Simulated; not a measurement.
# Zr4CN3: a trial structure relaxed, part 3 of 3

Aim: relax Zr4CN3 from this start, BaMg4Si3 type (P4/mmm, No. 123), and see where it ends.

DFT PBE, scalar-relativistic, plane waves, PAW. The steps go on from the part before.

### 4 Relaxing cell and atoms

File input.yaml:

```yaml
crystal:
  lattice:
    - [4.1963232794, 0.0, 0.0]
    - [0.0, 4.1963232794, 0.0]
    - [0.0, 0.0, 6.2953989174]
  atoms:
    - { symbol: Zr, position: [0.0, 0.5, 0.2449080042] }
    - { symbol: Zr, position: [0.5, 0.0, 0.2449080042] }
    - { symbol: Zr, position: [0.0, 0.5, 0.7550919958] }
    - { symbol: Zr, position: [0.5, 0.0, 0.7550919958] }
    - { symbol: C, position: [0.0, 0.0, 0.0] }
    - { symbol: "N", position: [0.0, 0.0, 0.5] }
    - { symbol: "N", position: [0.5, 0.5, 0.28295737] }
    - { symbol: "N", position: [0.5, 0.5, 0.71704263] }
basis:
  ecutwfc: 420
kpoints:
  mp_grid: { grid: [10, 10, 6] }
hamiltonian:
  xc: pbe
scf:
  occupations: { method: gaussian, width: 0.1 }
output:
  forces: true
  stress: true
  eigenvalues: true
relax:
  adjacent_minimum: "off"
  f_tol: 0.01
  max_steps: 80
  cell: { stress_tol: 0.05 }
```

Run with:

```console
dft run input.yaml --threads 1 --pin off --max-ram 2560MiB --backend cpu --events-out ev --progress --plain --runs-dir out
```

Standard output:

```text
Warning: RAYON_NUM_THREADS=1 ignored (pool sized by the plan → 1); use --threads N
Engine: dft, aarch64-unknown-linux-gnu
Pseudopotentials: kind: paw
Pseudopotential: Zr, paw, valence charge 12, recommended cutoff 420 eV (normal), Zr.paw
Pseudopotential: C, paw, valence charge 4, recommended cutoff 420 eV (normal), C.paw
Pseudopotential: N, paw, valence charge 5, recommended cutoff 420 eV (normal), N.paw
Functional definition: PBE
  parameter kappa = 0.804
  parameter beta = 0.06672455060314922
  exchange = pbe_x(kappa = kappa, mu = beta*pi^2/3)
  correlation = pbe_c(beta = beta)
Crystal: 8 atoms, lattice volume = 110.856 Å³
Basis set: ecut = 420 eV, 2169 PW (Γ), exchange–correlation on 60×60×90 points (8 copies of the dense FFT grid, shifted against one another)
Bands: 42, of which v1, the nominal top of the filled ones, is band 34 counted from 1 (33 counted from 0)
Symmetry: 16 space group operations
Space group: P4/mmm (ITA 123), of the structure as read, at distance tolerance 4.8e-5 Å
k-points: 84 of 600
Non-local potential: Zr, projectors of the file, l = 0: 3, l = 1: 2, l = 2: 2, l = 3: 2
Non-local potential: C, projectors of the file, l = 0: 2, l = 1: 2, l = 2: 1
Non-local potential: N, projectors of the file, l = 0: 2, l = 1: 2, l = 2: 1
PAW form: soft (Blöchl's): semilocal exchange-correlation on the pseudo side does not see the compensation charge
PAW one-centre angular grid: Zr, 590 points (default); XC on 64 Gauss nodes
PAW one-centre angular grid: C, 110 points (default); XC on 64 Gauss nodes
PAW one-centre angular grid: N, 110 points (default); XC on 64 Gauss nodes
Initial density: superposition of atomic densities (neutral atoms: chi_scale 0, normalization atom), corrected by the library's trained network
Initial wavefunctions: pseudopotential atomic-orbital guess
Functional: x = pbe(κ = 0.804, μ = 0.2195149727645171), c = pbe(β = 0.06672455060314922)
SCF iter   1: F=—  HF=-18143.117924 eV  |F-HF|=—  |Δ(HF+E_count)|=         —  Δρ=1.18e-2  dr2=2.14e-1  ethr=1.77e-3  ⟨swp⟩=4.8  Hψ=13783  notcnv=0
preconditioner: auto → Kerker (q_TF=auto, 2.509 Å⁻¹)  [metal: Δε(μ)=0.014 eV  Ē_g=7.382 eV  σ=0.100 eV  W_gap=0.08  n_scr=36 (ndim 8)  ℏωp=20.9 eV  f_vac=0.000  D(μ)=4.32/eV (n_scr^D=36)]
SCF iter   2: F=—  HF=-18143.076623 eV  |F-HF|=—  |Δ(HF+E_count)|=   4.13e-2  Δρ=5.05e-3  dr2=2.93e-2  ethr=3.20e-4  ⟨swp⟩=2.0  Hψ=5583  notcnv=0  defer=44
SCF iter   3: F=—  HF=-18143.072000 eV  |F-HF|=—  |Δ(HF+E_count)|=   4.62e-3  Δρ=2.55e-3  dr2=9.76e-3  ethr=4.37e-5  ⟨swp⟩=1.3  Hψ=3400  notcnv=0  defer=44
SCF iter   4: F=—  HF=-18143.069923 eV  |F-HF|=—  |Δ(HF+E_count)|=   2.08e-3  Δρ=7.71e-4  dr2=9.96e-4  ethr=1.46e-5  ⟨swp⟩=2.0  Hψ=4666  notcnv=0  defer=44
SCF iter   5: F=—  HF=-18143.069769 eV  |F-HF|=—  |Δ(HF+E_count)|=   1.54e-4  Δρ=3.88e-4  dr2=1.83e-4  ethr=1.49e-6  ⟨swp⟩=2.0  Hψ=4665  notcnv=0  defer=44
SCF iter   6: F=—  HF=-18143.069762 eV  |F-HF|=—  |Δ(HF+E_count)|=   7.72e-6  Δρ=2.22e-4  dr2=9.03e-5  ethr=2.73e-7  ⟨swp⟩=2.0  Hψ=4697  notcnv=0  defer=44
SCF iter   7: F=—  HF=-18143.069868 eV  |F-HF|=—  |Δ(HF+E_count)|=   1.07e-4  Δρ=5.39e-5  dr2=3.27e-6  ethr=1.35e-7  ⟨swp⟩=2.0  Hψ=4612  notcnv=0  defer=75
SCF iter   8: F=—  HF=-18143.069869 eV  |F-HF|=—  |Δ(HF+E_count)|=   8.02e-7  Δρ=1.12e-5  dr2=1.75e-7  ethr=4.87e-9  ⟨swp⟩=2.0  Hψ=4790  notcnv=0  defer=79
SCF iter   9: F=-18143.069869 eV  HF=-18143.069869 eV  |F-HF|=1.41e-9  |Δ(HF+E_count)|=   4.69e-8  Δρ=2.81e-6  dr2=1.24e-8  ethr=1.49e-10  ⟨swp⟩=9.2  Hψ=12742  notcnv=0
SCF 1 converged in 9 iterations: F = -18143.069869 eV  dr2 = 1.24e-8
relax step   1: F+E_penalty+E_count = -18143.06986913 eV  Δ(F+E_penalty+E_count) = +0.000e0 eV  max|allowed force component| = 1.347e-1 eV/Å  Δτ_max = 0.0000 Å  P = +0.403 GPa  Ω = 110.856 Å³  (9 SCF iters, dr2 threshold 1.00e-7 eV, accepted)
Crystal: 8 atoms, lattice volume = 110.610 Å³
Basis set: ecut = 420 eV, 2153 PW (Γ), exchange–correlation on 60×60×90 points (8 copies of the dense FFT grid, shifted against one another)
Initial density: handed on by an earlier stage of this run
Initial wavefunctions: those handed on with the density
iter 1 solved again at ethr=2.46e-5 eV; its pass at ethr=3.10e-3 eV (dr2=1.65e-2 eV) is discarded
SCF iter   1: F=—  HF=-18143.070830 eV  |F-HF|=—  |Δ(HF+E_count)|=         —  Δρ=3.60e-3  dr2=1.64e-2  ethr=2.46e-5  ⟨swp⟩=1.1  Hψ=16776  notcnv=0
preconditioner: auto → Kerker (q_TF=auto, 2.510 Å⁻¹)  [metal: Δε(μ)=0.008 eV  Ē_g=7.261 eV  σ=0.100 eV  W_gap=0.04  n_scr=36 (ndim 8)  ℏωp=20.9 eV  f_vac=0.000  D(μ)=4.31/eV (n_scr^D=36)]
SCF iter   2: F=—  HF=-18143.068663 eV  |F-HF|=—  |Δ(HF+E_count)|=   2.17e-3  Δρ=1.83e-3  dr2=3.95e-3  ethr=2.44e-5  ⟨swp⟩=2.0  Hψ=4353  notcnv=0
SCF iter   3: F=—  HF=-18143.068064 eV  |F-HF|=—  |Δ(HF+E_count)|=   6.00e-4  Δρ=7.18e-4  dr2=9.88e-4  ethr=5.89e-6  ⟨swp⟩=2.1  Hψ=4758  notcnv=0
SCF iter   4: F=—  HF=-18143.067898 eV  |F-HF|=—  |Δ(HF+E_count)|=   1.66e-4  Δρ=1.89e-4  dr2=5.66e-5  ethr=1.47e-6  ⟨swp⟩=2.0  Hψ=4835  notcnv=0
SCF iter   5: F=—  HF=-18143.068020 eV  |F-HF|=—  |Δ(HF+E_count)|=   1.22e-4  Δρ=7.94e-5  dr2=1.22e-5  ethr=8.45e-8  ⟨swp⟩=2.0  Hψ=4794  notcnv=0
SCF iter   6: F=—  HF=-18143.068019 eV  |F-HF|=—  |Δ(HF+E_count)|=   1.30e-6  Δρ=3.41e-5  dr2=1.70e-6  ethr=1.82e-8  ⟨swp⟩=2.0  Hψ=4753  notcnv=0
SCF iter   7: F=—  HF=-18143.068019 eV  |F-HF|=—  |Δ(HF+E_count)|=   3.54e-8  Δρ=2.87e-5  dr2=1.41e-6  ethr=1.19e-9  ⟨swp⟩=5.7  Hψ=13270  notcnv=0
SCF iter   8: F=-18143.068019 eV  HF=-18143.068019 eV  |F-HF|=6.26e-9  |Δ(HF+E_count)|=   1.95e-7  Δρ=5.30e-6  dr2=2.59e-8  ethr=1.19e-9  ⟨swp⟩=2.0  Hψ=10972  notcnv=0
SCF 2 converged in 8 iterations: F = -18143.068019 eV  dr2 = 2.59e-8
relax step   2: F+E_penalty+E_count = -18143.06801860 eV  Δ(F+E_penalty+E_count) = +1.851e-3 eV  max|allowed force component| = 2.611e-1 eV/Å  Δτ_max = 0.0375 Å  P = +0.303 GPa  Ω = 110.610 Å³  energy of the carried Pulay correction = +4.862e-4 eV  (8 SCF iters, dr2 threshold 8.00e-7 eV, rejected (line search))
Crystal: 8 atoms, lattice volume = 110.869 Å³
iter 1 solved again at ethr=2.07e-5 eV; its pass at ethr=3.10e-3 eV (dr2=1.38e-2 eV) is discarded
SCF iter   1: F=—  HF=-18143.078442 eV  |F-HF|=—  |Δ(HF+E_count)|=         —  Δρ=2.54e-3  dr2=1.40e-2  ethr=2.07e-5  ⟨swp⟩=1.0  Hψ=16317  notcnv=0
preconditioner: auto → Kerker (q_TF=auto, 2.509 Å⁻¹)  [metal: Δε(μ)=0.018 eV  Ē_g=7.290 eV  σ=0.100 eV  W_gap=0.10  n_scr=36 (ndim 8)  ℏωp=20.9 eV  f_vac=0.000  D(μ)=4.39/eV (n_scr^D=36)]
SCF iter   2: F=—  HF=-18143.076640 eV  |F-HF|=—  |Δ(HF+E_count)|=   1.80e-3  Δρ=1.18e-3  dr2=3.37e-3  ethr=2.07e-5  ⟨swp⟩=2.0  Hψ=4359  notcnv=0
SCF iter   3: F=—  HF=-18143.076072 eV  |F-HF|=—  |Δ(HF+E_count)|=   5.68e-4  Δρ=5.17e-4  dr2=1.03e-3  ethr=5.03e-6  ⟨swp⟩=2.2  Hψ=4658  notcnv=0
SCF iter   4: F=—  HF=-18143.075872 eV  |F-HF|=—  |Δ(HF+E_count)|=   2.00e-4  Δρ=1.92e-4  dr2=8.50e-5  ethr=1.54e-6  ⟨swp⟩=2.0  Hψ=4703  notcnv=0
SCF iter   5: F=—  HF=-18143.075977 eV  |F-HF|=—  |Δ(HF+E_count)|=   1.06e-4  Δρ=9.81e-5  dr2=2.06e-5  ethr=1.27e-7  ⟨swp⟩=2.0  Hψ=4827  notcnv=0
SCF iter   6: F=—  HF=-18143.075976 eV  |F-HF|=—  |Δ(HF+E_count)|=   1.63e-6  Δρ=5.69e-5  dr2=3.66e-6  ethr=3.08e-8  ⟨swp⟩=2.0  Hψ=4605  notcnv=0
SCF iter   7: F=—  HF=-18143.075975 eV  |F-HF|=—  |Δ(HF+E_count)|=   1.17e-6  Δρ=1.92e-5  dr2=5.06e-7  ethr=5.47e-9  ⟨swp⟩=2.0  Hψ=4853  notcnv=0
SCF iter   8: F=—  HF=-18143.075975 eV  |F-HF|=—  |Δ(HF+E_count)|=   3.53e-8  Δρ=4.38e-6  dr2=2.52e-8  ethr=7.55e-10  ⟨swp⟩=2.0  Hψ=4475  notcnv=0
SCF iter   9: F=—  HF=-18143.075975 eV  |F-HF|=—  |Δ(HF+E_count)|=   8.10e-9  Δρ=9.11e-7  dr2=1.28e-9  ethr=3.76e-11  ⟨swp⟩=2.0  Hψ=4729  notcnv=0
SCF iter  10: F=—  HF=-18143.075975 eV  |F-HF|=—  |Δ(HF+E_count)|=  1.24e-10  Δρ=2.39e-7  dr2=9.90e-11  ethr=1.91e-12  ⟨swp⟩=2.0  Hψ=4809  notcnv=0
SCF iter  11: F=-18143.075975 eV  HF=-18143.075975 eV  |F-HF|=0.00e0  |Δ(HF+E_count)|=  1.82e-11  Δρ=6.64e-8  dr2=4.97e-12  ethr=1.00e-12  ⟨swp⟩=4.1  Hψ=10716  notcnv=0
SCF 3 converged in 11 iterations: F = -18143.075975 eV  dr2 = 4.97e-12
relax step   3: F+E_penalty+E_count = -18143.07597457 eV  Δ(F+E_penalty+E_count) = -6.105e-3 eV  max|allowed force component| = 6.867e-2 eV/Å  Δτ_max = 0.0186 Å  P = +0.250 GPa  Ω = 110.869 Å³  energy of the carried Pulay correction = -2.526e-5 eV  (11 SCF iters, accepted)
[... 11 lines left out ...]
relax step   4: F+E_penalty+E_count = -18143.07688630 eV  Δ(F+E_penalty+E_count) = -9.117e-4 eV  max|allowed force component| = 2.934e-2 eV/Å  Δτ_max = 0.0171 Å  P = -0.018 GPa  Ω = 111.112 Å³  energy of the carried Pulay correction = -5.034e-4 eV  (6 SCF iters, dr2 threshold 2.95e-7 eV, accepted)
[... 10 lines left out ...]
relax step   5: F+E_penalty+E_count = -18143.07708712 eV  Δ(F+E_penalty+E_count) = -2.008e-4 eV  max|allowed force component| = 1.133e-2 eV/Å  Δτ_max = 0.0026 Å  P = +0.034 GPa  Ω = 111.041 Å³  energy of the carried Pulay correction = -3.632e-4 eV  (6 SCF iters, dr2 threshold 5.38e-8 eV, accepted)
[... 10 lines left out ...]
relax step   6: F+E_penalty+E_count = -18143.07703857 eV  Δ(F+E_penalty+E_count) = +4.855e-5 eV  max|allowed force component| = 5.603e-4 eV/Å  Δτ_max = 0.0008 Å  P = -0.002 GPa  Ω = 111.089 Å³  energy of the carried Pulay correction = -4.581e-4 eV  (6 SCF iters, dr2 threshold 4.26e-8 eV, accepted)
Initial wavefunctions: pseudopotential atomic-orbital guess (no wavefunctions were taken with the density)
iter 1 solved again at ethr=1.82e-8 eV; its pass at ethr=3.10e-3 eV (dr2=1.22e-5 eV) is discarded
SCF iter   1: F=—  HF=-18143.077401 eV  |F-HF|=—  |Δ(HF+E_count)|=         —  Δρ=2.64e-5  dr2=8.63e-8  ethr=1.82e-8  ⟨swp⟩=3.1  Hψ=24051  notcnv=0
preconditioner: auto → Kerker (q_TF=auto, 2.508 Å⁻¹)  [metal: Δε(μ)=0.001 eV  Ē_g=7.273 eV  σ=0.100 eV  W_gap=0.00  n_scr=36 (ndim 8)  ℏωp=20.8 eV  f_vac=0.000  D(μ)=4.29/eV (n_scr^D=36)]
SCF iter   2: F=—  HF=-18143.077536 eV  |F-HF|=—  |Δ(HF+E_count)|=   1.34e-4  Δρ=1.46e-5  dr2=2.92e-8  ethr=1.29e-10  ⟨swp⟩=2.7  Hψ=6587  notcnv=0
SCF iter   3: F=—  HF=-18143.077536 eV  |F-HF|=—  |Δ(HF+E_count)|=   1.64e-7  Δρ=4.55e-6  dr2=8.37e-9  ethr=4.35e-11  ⟨swp⟩=2.0  Hψ=4976  notcnv=0
SCF iter   4: F=—  HF=-18143.077536 eV  |F-HF|=—  |Δ(HF+E_count)|=   1.23e-8  Δρ=9.10e-7  dr2=6.96e-10  ethr=1.25e-11  ⟨swp⟩=2.0  Hψ=4863  notcnv=0
SCF iter   5: F=—  HF=-18143.077536 eV  |F-HF|=—  |Δ(HF+E_count)|=  4.15e-10  Δρ=3.33e-7  dr2=2.39e-10  ethr=1.04e-12  ⟨swp⟩=2.1  Hψ=4637  notcnv=0
SCF iter   6: F=-18143.077536 eV  HF=-18143.077536 eV  |F-HF|=2.91e-11  |Δ(HF+E_count)|=    0.00e0  Δρ=1.84e-7  dr2=3.35e-11  ethr=1.00e-12  ⟨swp⟩=3.3  Hψ=12097  notcnv=0
SCF 7 converged in 6 iterations: F = -18143.077536 eV  dr2 = 3.35e-11
relax step   7: F+E_penalty+E_count = -18143.07753579 eV  Δ(F+E_penalty+E_count) = -4.972e-4 eV  max|allowed force component| = 5.178e-4 eV/Å  Δτ_max = 0.0000 Å  P = +0.003 GPa  Ω = 111.089 Å³  stress off target by 8.32e-3 GPa  SCF on the basis re-selected at this cell (its energy is not comparable with the rows above)  (6 SCF iters)
basis re-selected at this cell: Δ(F+E_penalty+E_count) = -4.972e-4 eV, ΔP = +0.005 GPa vs the last step (what re-selecting the basis moved, of the pressure what is left beyond the Pulay correction that the steps carried, after the strain that the cell walked since its last selection, with what the two solves' SCF thresholds leave and, on support functions, any second-order correction that the steps lacked; it is no measure of the basis error at this ecutwfc). This SCF's stress stands 8.32e-3 GPa from its target on what of the cell is left free (relax.cell.stress_tol is 5.00e-2 GPa) and its largest allowed force component is 5.18e-4 eV/Å (relax.f_tol is 1.00e-2 eV/Å): within both
SCF converged after 6 iterations
Free energy (F): -18143.077536 eV
Harris-Foulkes:  -18143.077536 eV  (|F-HF|=2.91e-11)
Internal energy: -18143.056066 eV  (E = F + TS)
E sigma→0 (E₀):  -18143.066801 eV
Entropy (-TS):   -0.021470 eV (-2.684 meV/atom)
Fermi energy:    14.282719 eV
--- Per-component energies (eV) ---
  E_band       = -273.494142
  E_kinetic    = 1814.010942
  E_local      = -2952.343592  (includes V_loc(G=0)·N_el)
  E_nonlocal   = 477.536759
  E_hartree    = 912.494020
  E_xc         = -878.226964
  E_vxc        = -1056.806628  (∫ρ·V_xc dr)
  E_paw        = -12293.634422  (= ΣΔE_a)
  E_vpaw       = -380.880029  (= ΣTr[D̂ρ^β])
  E_aug_tail   = 0.000384  (compensation charges beyond the density's cutoff)
  E_ewald      = -5222.893194
  E_smearing   = -0.021470  (= −TS)
  E_closure    = 0.000000  (closes the sum)
  Σ components = -18143.077536   (vs F -18143.077536, Δ=0.00e0)
--- Forces (eV/Å), atoms counted from 1 ---
  atom   1  Zr     0.00000000     0.00000000    -0.00051784
  atom   2  Zr     0.00000000     0.00000000    -0.00051784
  atom   3  Zr    -0.00000000     0.00000000     0.00051784
  atom   4  Zr     0.00000000     0.00000000     0.00051784
  atom   5  C      0.00000000    -0.00000000     0.00000000
  atom   6  N      0.00000000     0.00000000     0.00000000
  atom   7  N      0.00000000     0.00000000    -0.00007795
  atom   8  N      0.00000000     0.00000000     0.00007795
  max |Σ_I F_I| component: 2.17e-19 eV/Å
--- Stress (GPa, compression-positive) ---
        0.007915       0.000000       0.000000
        0.000000       0.007915       0.000000
        0.000000       0.000000      -0.008323
  P = ⅓ Tr σ = 0.0025 GPa (0.025 kbar)
--- Band table (eV; the first three rows and the last of 84) ---
  k-point 0: bands = ["-34.8745", "-34.8091", "-34.6379", "-34.5783", "-13.3556", "-13.3556", "-13.3325", "-13.2639", "-13.2639", "-13.0192", "-12.6451", "-12.4413", "-12.4413", "-12.4392", "-12.3806", "-12.3806", "-0.7892", "-0.2799", "0.7375", "4.4991", "8.6716", "9.9202", "9.9202", "10.4513", "11.9117", "11.9117", "12.0946", "12.1454", "12.6350", "12.6350", "12.7695", "12.9109", "12.9109", "13.1612", "13.7028", "14.0207", "15.7469", "15.7469", "16.2240", "16.2240", "16.8969", "18.5213"]
  k-point 1: bands = ["-34.8704", "-34.8133", "-34.6341", "-34.5821", "-13.3497", "-13.3497", "-13.2899", "-13.2699", "-13.2699", "-12.9831", "-12.6925", "-12.4783", "-12.4374", "-12.4374", "-12.3845", "-12.3845", "-0.7637", "-0.3075", "0.7559", "4.4181", "8.9256", "10.0162", "10.0162", "10.5548", "11.7942", "11.7942", "11.9257", "12.1822", "12.6260", "12.6260", "12.7235", "12.8239", "12.8239", "13.2417", "13.6595", "13.9547", "15.8241", "15.8241", "16.4081", "16.4081", "17.3519", "18.1878"]
  k-point 2: bands = ["-34.8593", "-34.8245", "-34.6242", "-34.5922", "-13.3338", "-13.3338", "-13.2861", "-13.2861", "-13.1738", "-12.8855", "-12.8184", "-12.5821", "-12.4270", "-12.4270", "-12.3950", "-12.3950", "-0.7005", "-0.3747", "0.7940", "4.2665", "9.5883", "10.2737", "10.2737", "10.7951", "11.4122", "11.4586", "11.4586", "12.2844", "12.6032", "12.6140", "12.6140", "12.6631", "12.7086", "12.7086", "14.0363", "14.6889", "16.0684", "16.0684", "16.6181", "16.6181", "16.6956", "17.3801"]
  k-point 83: bands = ["-34.7291", "-34.7291", "-34.7154", "-34.7154", "-13.7670", "-13.7596", "-13.4035", "-13.3888", "-12.9079", "-12.9079", "-12.8000", "-12.8000", "-12.2919", "-12.2802", "-12.2655", "-12.2555", "0.9632", "1.6289", "1.9897", "4.6496", "8.3868", "8.3868", "8.5506", "8.5506", "9.7933", "9.9596", "10.8684", "10.8684", "11.1503", "11.2503", "11.2503", "12.0994", "14.7767", "14.7767", "14.8417", "14.8417", "17.4394", "17.5061", "17.8068", "17.8084", "17.8422", "17.9355"]
--- Relaxed structure (6 steps of the walk, 5 accepted, 1 SCFs on fresh bases) ---
  F+E_penalty+E_count = -18143.07753579 eV   max|allowed force component| = 5.178e-4 eV/Å   (the final SCF, on the basis selected at the relaxed cell)
  cell:  # Å, volume = 111.0892 Å³
    - [4.20951024437498, -1.2354929285065447e-34, 0.0]
    - [-1.2354929285065447e-34, 4.20951024437498, 0.0]
    - [0.0, 0.0, 6.2691516605048365]
  atoms:
    - { symbol: Zr, position: [1.1429093118013218e-36, 0.5, 0.2452543329235441] }
    - { symbol: Zr, position: [0.5, 5.4344217276827415e-37, 0.2452543329235441] }
    - { symbol: Zr, position: [1.501469095895858e-36, 0.5, 0.7547456670764556] }
    - { symbol: Zr, position: [0.5, -1.7367739542079022e-37, 0.7547456670764556] }
    - { symbol: C, position: [-2.9132982457680836e-37, 1.8488238867374378e-37, -6.027747651083689e-20] }
    - { symbol: N, position: [-1.3670091768604087e-36, 3.193423077091938e-37, 0.49999999999999994] }
    - { symbol: N, position: [0.5, 0.5, 0.27733155846172347] }
    - { symbol: N, position: [0.5, 0.5, 0.7226684415382764] }
```

Wall time 3.4 min (1 thread of Arm Neoverse V2, shared host); peak memory 0.57 GiB.

Step by step:

| step | energy from step 1 (eV/cell) | largest force component (eV/Å) | pressure (GPa) | volume (Å³) |
| --- | --- | --- | --- | --- |
| 1 | 0.0000 | 0.1347 | 0.40 | 110.86 |
| 2 | 0.0019 | 0.2611 | 0.30 | 110.61 |
| 3 | -0.0061 | 0.0687 | 0.25 | 110.87 |
| 4 | -0.0070 | 0.0293 | -0.02 | 111.11 |
| 5 | -0.0072 | 0.0113 | 0.03 | 111.04 |
| 6 | -0.0072 | 0.0006 | 0.00 | 111.09 |
| 7 | -0.0077 | 0.0005 | 0.00 | 111.09 |

Step 1 is the start. Step 7 repeats the geometry before it on a plane-wave basis chosen anew for that cell, so its energy need not be comparable with the rows above. Step 2 was tried and not accepted.

|  | before | after | change |
| --- | --- | --- | --- |
| a (Å) | 4.196 | 4.210 | +0.3 % |
| b (Å) | 4.196 | 4.210 | +0.3 % |
| c (Å) | 6.295 | 6.269 | -0.4 % |
| volume (Å³/atom) | 13.86 | 13.89 | +0.2 % |
| shortest distance (Å) | 2.112 | 2.114 | +0.1 % |
| space group (0.01 Å) | P4/mmm | P4/mmm | same |

The run keeps the 16 symmetry operations of the start, so it could not have lowered the symmetry.

### 5 Results

The summary covers parts 1 to 3. Changes of volume or cell count from the first structure of part 1.

Formation energies count from the elements, computed with the same settings in runs not shown here.

| quantity | value |
| --- | --- |
| cell | a = 4.210 Å, b = 4.210 Å, c = 6.269 Å, α = 90.00°, β = 90.00°, γ = 90.00° |
| space group | P4/mmm (No. 123) |
| volume | 13.89 Å³/atom |
| gap on the mesh | none (metal) |
| formation energy from the elements | -0.593 eV/atom |

In words: The space group stayed P4/mmm, and from the first guess the volume went from 13.15 to 13.89 Å³/atom. With -0.59 eV/atom it lies under the elements, which doesn't yet make it stable against other compounds of them. The final runs have no spin polarisation, so a magnetic state may lie lower.
